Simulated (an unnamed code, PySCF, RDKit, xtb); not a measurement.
# GeSiH5OF: a search for the lowest isomer, part 3 of 3

Given the formula GeSiH5OF and nothing else, which arrangement of the atoms is the most stable in the gas at 298.15 K, and what are its properties?

xtb, the unnamed code and PySCF; isolated molecules. The steps go on from the part before.

### 17 The cation at the same geometry (PBE0/def2-TZVPD)

input.yaml reads:

```yaml
crystal:
  periodic: [false, false, false]
  atoms:
    - symbol: F
      position_ang: [-0.111537, -0.080893, 3.361980]
    - symbol: Ge
      position_ang: [0.046585, 1.723964, 0.138554]
    - symbol: O
      position_ang: [0.530184, 0.103251, 0.776525]
    - symbol: Si
      position_ang: [-0.135713, -0.840643, 1.937036]
    - symbol: H
      position_ang: [0.682181, -2.068544, 2.049247]
    - symbol: H
      position_ang: [-1.560189, -1.137819, 1.637810]
    - symbol: H
      position_ang: [0.441418, 1.713379, -1.351831]
    - symbol: H
      position_ang: [0.823901, 2.798048, 0.929402]
    - symbol: H
      position_ang: [-1.481773, 1.891991, 0.320264]
basis:
  gaussian:
    orbitals: def2-TZVPD
total_charge: 1
magnetization:
  spin_polarized: true
  initial_magnetization: 1
hamiltonian:
  xc: pbe0
```

Launch:

```
$ dft run input.yaml --threads 1 --pin off --max-ram 2610MiB --events-out events.jsonl --progress --plain --runs-dir runs
```

The program printed, cut to the lines that bear on the results:

```text
Warning: RAYON_NUM_THREADS=1 ignored (pool sized by the plan → 1); use --threads N
Functional definition: PBE0
  name "PBE0"
[...]
1358 factors; their error is unknown
[...]
mean field -69220.77328719 eV, -2543.8164987790 hartree, gradient 1.7e-5 eV, S^2 0.759733; 2 other end points of the search recorded, 0 dependent functions left out
reference -69220.77332666 eV, -2543.8165002294 hartree; 34, 33 occupied and 188, 189 virtual orbitals, 1358 factors
Total energy: -69220.77332666 eV, -2543.8165002294 hartree
```

Wall time 25 s (1 thread of Intel Xeon 6975P-C (Granite Rapids), shared host); peak memory 0.79 GiB.

Difference from the parent: 10.87 eV.

### 18 The anion at the same geometry (PBE0/def2-TZVPD)

input.yaml, as its differences from that of step 17:

```diff
@@ -24,3 +24,3 @@
     orbitals: def2-TZVPD
-total_charge: 1
+total_charge: -1
 magnetization:
@@ -29,2 +29,4 @@
 hamiltonian:
-  xc: pbe0
+  xc: {name: PBE0}
+scf:
+  lower_state_search: "off"
```

Launch:

```
$ dft run input.yaml --threads 1 --pin off --max-ram 2610MiB --events-out events.jsonl --progress --plain --runs-dir runs
```

The program printed, cut to the lines that bear on the results:

```text
Warning: RAYON_NUM_THREADS=1 ignored (pool sized by the plan → 1); use --threads N
[... 2 set-up lines as earlier in the session ...]
[...]
1358 factors; their error is unknown
[...]
mean field -69230.71618972 eV, -2544.1818937074 hartree, gradient 4.2e-6 eV, S^2 0.751466; 0 other end points of the search recorded, 0 dependent functions left out
reference -69230.71623791 eV, -2544.1818954783 hartree; 35, 34 occupied and 187, 188 virtual orbitals, 1358 factors
Total energy: -69230.71623791 eV, -2544.1818954783 hartree
Checks for a lower state left out: stability, starts, cluster_reference, orbital_swaps, neighbouring_geometries, increment
```

Wall time 13 s (1 thread of Intel Xeon 6975P-C (Granite Rapids), shared host); peak memory 0.65 GiB.

Parent less the species with the added electron: -0.93 eV. The extra electron isn't bound at this geometry, so the number measures the basis, not the molecule.

### 19 The triplet at the same geometry (PBE0/def2-TZVPD)

input.yaml, as its differences from that of step 18:

```diff
@@ -1 +1,4 @@
+basis:
+  gaussian:
+    orbitals: def2-TZVPD
 crystal:
@@ -21,12 +24,6 @@
       position_ang: [-1.481773, 1.891991, 0.320264]
-basis:
-  gaussian:
-    orbitals: def2-TZVPD
-total_charge: -1
 magnetization:
   spin_polarized: true
-  initial_magnetization: 1
+  initial_magnetization: 2
 hamiltonian:
   xc: {name: PBE0}
-scf:
-  lower_state_search: "off"
```

Launch:

```
$ dft run input.yaml --threads 1 --pin off --max-ram 2610MiB --events-out events.jsonl --progress --plain --runs-dir runs
```

The program printed, cut to the lines that bear on the results:

```text
Warning: RAYON_NUM_THREADS=1 ignored (pool sized by the plan → 1); use --threads N
[... 2 set-up lines as earlier in the session ...]
[...]
1358 factors; their error is unknown
[...]
mean field -69224.98349118 eV, -2543.9712209217 hartree, gradient 1.6e-5 eV, S^2 2.007634; 6 other end points of the search recorded, 0 dependent functions left out
reference -69224.98354171 eV, -2543.9712227789 hartree; 35, 33 occupied and 187, 189 virtual orbitals, 1358 factors
Total energy: -69224.98354171 eV, -2543.9712227789 hartree
```

Wall time 40 s (1 thread of Intel Xeon 6975P-C (Granite Rapids), shared host); peak memory 1.1 GiB.

It lies 6.66 eV above the singlet.

### 20 What came out

This closing draws on all 3 parts.

| quantity | value |
| --- | --- |
| lowest structure found | F[SiH2][O][GeH3], singlet, C1 |
| next finalist | O[Si@H](F)[GeH3], singlet, 9.9 kcal/mol higher in G |
| share at equilibrium, among the finalists | 100.0 % |
| funnel | 32 starts, 26 minima at GFN2-xTB, 16 screening runs, 5 relaxed, 3 ranked |
| harmonic wavenumbers, lowest and highest (B3LYP/6-31G*) | 34 and 2301 cm⁻¹ |
| rotational constants, same geometry | 0.3336, 0.04939, 0.04532 cm⁻¹ |
| dipole moment (PBE0/def2-TZVPD) | 1.82 D |
| HOMO energy (PBE0/def2-TZVPD) | -8.86 eV |
| LUMO energy (PBE0/def2-TZVPD) | -0.46 eV |
| HOMO–LUMO gap (PBE0/def2-TZVPD) | 8.39 eV |
| lowest excitation (TD-CAM-B3LYP/def2-SVPD) | 7.34 eV (f = 0.004) |
| strongest of the states computed, same level | 8.54 eV (f = 0.078) |
| lowest triplet excitation, same level, Tamm-Dancoff | 6.91 eV |
| vertical ionisation energy | 10.87 eV |
| vertical electron affinity | -0.93 eV (unbound: the value depends on the basis) |
| vertical triplet less singlet | +6.66 eV |

**Reading.** The lowest structure found is `F[SiH2][O][GeH3]`. The margin of 9.9 kcal/mol over the next finalist is beyond the usual error of the last level; it says nothing of structures that weren't ranked. GFN2-xTB, HF/STO-3G, r2SCAN-D4/def2-SVP, B3LYP/6-31G*, HF/def2-SVP and MP2/def2-SVP already put its bonding pattern lowest among the structures in one piece. One minimum inside the window was never screened. Lowest found is not proven lowest: the search is finite, and each finalist counts with one conformer. Patterns outside the rules of the enumeration were met only by chance. The lowest isomer need not be the one that is made and kept in a bottle, which depends on barriers.
